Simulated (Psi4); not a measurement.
# triplet InNH3Cl: a first try and a second

Aim: the energy of triplet InNH3Cl at UMP3/def2-SVPD (core potential).

Program for the calculation: Psi4 1.11.

10 further runs of the same task are left out: 8 that didn't finish, 2 set aside as unsound or not needed. Runs told in other sessions of the task aren't counted.

### 1 Starting point

InNH3Cl: 6 atoms, total charge 0, spin state triplet. As SMILES of the parent species, `[NH2][InH][Cl]`. The coordinates come from a PBE0-D4/def2-TZVP relaxation. That shape belongs to the parent species and isn't relaxed for this state.

Bond lengths: N1–In2 1.995 Å, In2–Cl3 2.339 Å, N1–H4 1.007 Å, N1–H5 1.008 Å, In2–H6 1.693 Å. Angles: N1–In2–Cl3 109.2°, N1–In2–H6 131.5°, Cl3–In2–H6 119.1°, In2–N1–H4 121.6°, In2–N1–H5 118.5°, H4–N1–H5 111.0°.

### 2 The input as first written

Contents of run_ase.py:

```python
import numpy as np
from ase.calculators.psi4 import Psi4
from ase import Atoms

mol = Atoms(['N', 'In', 'Cl', 'H', 'H', 'H'], positions=[
    [-1.020800, 0.188100, -0.504100],
    [0.792100, 0.148600, 0.327900],
    [0.990800, -1.771000, 1.649200],
    [-1.219400, 0.761400, -1.308200],
    [-1.558200, -0.664500, -0.526800],
    [2.057500, 1.273400, 0.315800],
])
calc = Psi4(atoms=mol, method='mp3', basis='def2-SVPD', memory='2200MB', num_threads=1, charge=0, multiplicity=3, label='calc', reference='uhf')
calc.psi4.set_options({'puream': True, 'e_convergence': 1e-09, 'd_convergence': 1e-06, 'scf_type': 'pk', 'num_frozen_docc': 10, 'maxiter': 150, 'mp_type': 'conv', 'damping_percentage': 30, 'guess': 'sap'})
mol.calc = calc

print(f'energy: {mol.get_potential_energy():.6f} eV')
```

On the command line:

```
$ python run_ase.py
```

calc.dat:

```text
=> Loading Basis Set <=

    Name: DEF2-SVPD
    Role: ORBITAL
    Keyword: BASIS

    !!!  WARNING: ECP capability is in beta. Please check occupations closely.  !!!

         ---------------------------------------------------------
                                   SCF
                              UHF Reference
                        1 Threads,   2098 MiB Core
         ---------------------------------------------------------

  ==> Geometry <==

    Molecular point group: c1
    Full point group: C1

    Geometry (in Angstrom), charge = 0, multiplicity = 3:

[... 109 lines left out ...]
                        Total Energy        Delta E     RMS |[F,P]|
[... 4 lines left out ...]
   @UHF iter   4:  -700.29361368099842   -3.80959e+00   1.03640e-02 ADIIS/DIIS/DAMP=30%
[... 3 lines left out ...]
   @UHF iter   8:  -704.57454976214433   -1.67187e-01   1.34646e-03 ADIIS/DIIS/DAMP=30%
[... 4 lines left out ...]
   @UHF iter 142:  -704.55432578765908   -1.17881e-04   1.26396e-04 ADIIS/DIIS/DAMP=30%
[... 3 lines left out ...]
   @UHF iter 146:  -704.55595832347535    1.08021e-03   1.00225e-04 ADIIS/DIIS/DAMP=30%
[... 3 lines left out ...]
   @UHF iter 150:  -704.55471659377963   -2.86819e-04   1.12902e-04 ADIIS/DIIS/DAMP=30%
[... 1 line left out ...]
PsiException: Could not converge SCF iterations in 150 iterations.

  Failed to converge.
```

On the terminal:

```text
psi4.driver.p4util.exceptions.SCFConvergenceError: Could not converge SCF iterations in 150 iterations.
```

Run time: 16 s. Hardware: 1 thread of Intel Xeon Platinum 8488C (Sapphire Rapids), shared host; peak memory 0.42 GiB.

### 3 What went wrong

No converged result was reached.

The log says `psi4.driver.p4util.exceptions.SCFConvergenceError: Could not converge SCF iterations in 150 iterations.`. 

### 4 Second attempt

Edit run_ase.py of step 2 so:

```diff
@@ -13,3 +13,3 @@
 calc = Psi4(atoms=mol, method='mp3', basis='def2-SVPD', memory='2200MB', num_threads=1, charge=0, multiplicity=3, label='calc', reference='uhf')
-calc.psi4.set_options({'puream': True, 'e_convergence': 1e-09, 'd_convergence': 1e-06, 'scf_type': 'pk', 'num_frozen_docc': 10, 'maxiter': 150, 'mp_type': 'conv', 'damping_percentage': 30, 'guess': 'sap'})
+calc.psi4.set_options({'puream': True, 'e_convergence': 1e-09, 'd_convergence': 1e-06, 'scf_type': 'pk', 'num_frozen_docc': 10, 'maxiter': 150, 'mp_type': 'conv', 'guess': 'sap', 'orbital_optimizer_package': 'ooo'})
 mol.calc = calc
```

On the command line:

```
$ python run_ase.py
```

calc.dat:

```text
[...]
    !!!  WARNING: ECP capability is in beta. Please check occupations closely.  !!!
[...]
  Running in c1 symmetry.
[...]
  Nuclear repulsion =  168.696243349093265
[...]
  Multiplicity = 3
[...]
  Nalpha       = 25
  Nbeta        = 23
[...]
    Number of basis functions: 103
[...]
   @UHF iter   1:  -488.45358404549222   -4.88454e+02   2.29218e-01 ODA
[...]
   @UHF iter  26:  -704.63655716350547   -6.30394e-10   5.73623e-08 Converged
[...]
   @S^2 Observed:                2.014066707E+00
[...]
    Orbital Energies [Eh]
    ---------------------
    Alpha Occupied:
       1A   -104.749992     2A    -15.733468     3A    -10.510695
       4A     -7.985045     5A     -7.983416     6A     -7.982923
       7A     -5.398445     8A     -3.655953     9A     -3.655072
      10A     -3.651497    11A     -1.314108    12A     -1.073233
      13A     -1.049150    14A     -1.044281    15A     -1.042541
      16A     -1.036412    17A     -0.999367    18A     -0.807454
      19A     -0.709171    20A     -0.679079    21A     -0.511613
      22A     -0.441946    23A     -0.429826    24A     -0.416979
      25A     -0.184146
    Alpha Virtual:
[...]
  @UHF Final Energy:  -704.63655716350513
   => Energetics <=
    Nuclear Repulsion Energy =            168.6962433490932654
    One-Electron Energy =               -1381.7523131446155276
    Two-Electron Energy =                 508.4195126320170743
    Total Energy =                       -704.6365571635051310
  UHF NO Occupations:
  HONO-2 :   23  A 1.9965388
  HONO-1 :   24  A 1.0000000
  HONO-0 :   25  A 1.0000000
  LUNO+0 :   26  A 0.0034612
  LUNO+1 :   27  A 0.0015381
[...]
 Multipole Moments:
 ------------------------------------------------------------------------------------
     Multipole            Electronic (a.u.)      Nuclear  (a.u.)        Total (a.u.)
 ------------------------------------------------------------------------------------
 L = 1.  Multiply by 2.5417464519 to convert [e a0] to [Debye]
 Dipole X            :          9.1193302          -11.7325688           -2.6132386
 Dipole Y            :         25.0784769          -23.7233162            1.3551608
 Dipole Z            :        -10.0667838            9.3032015           -0.7635823
 Magnitude           :                                                    3.0411403
[...]
	SCS-MP2 Total Energy (a.u.)        :  -705.01041992300009
	SOS-MP2 Total Energy (a.u.)        :  -705.00594940581459
[...]
	SOS-PI-MP2 Total Energy (a.u.)     :  -705.03436419368461
[...]
	MP2 Total Energy (a.u.)            :  -705.01936095737074
[...]
	SCS-MP3 Total Energy (a.u.)        :  -705.01907974710980
[...]
	MP3 Total Energy (a.u.)            :  -705.05400025380959
[...]
```

Standard output:

```text
energy: -19185.496569 eV
```


### 5 Results

At UMP3/def2-SVPD (core potential):

| quantity | value |
| --- | --- |
| total energy | -705.05400 Eh |
| HOMO energy (Hartree–Fock orbitals) (highest over α and β) | -5.01 eV |
| LUMO energy (Hartree–Fock orbitals) (lowest over α and β) | -1.08 eV |
| correlation energy (10 core orbitals frozen) | -417.4 mEh |
| ⟨S²⟩ of the reference determinant | 2.014 |
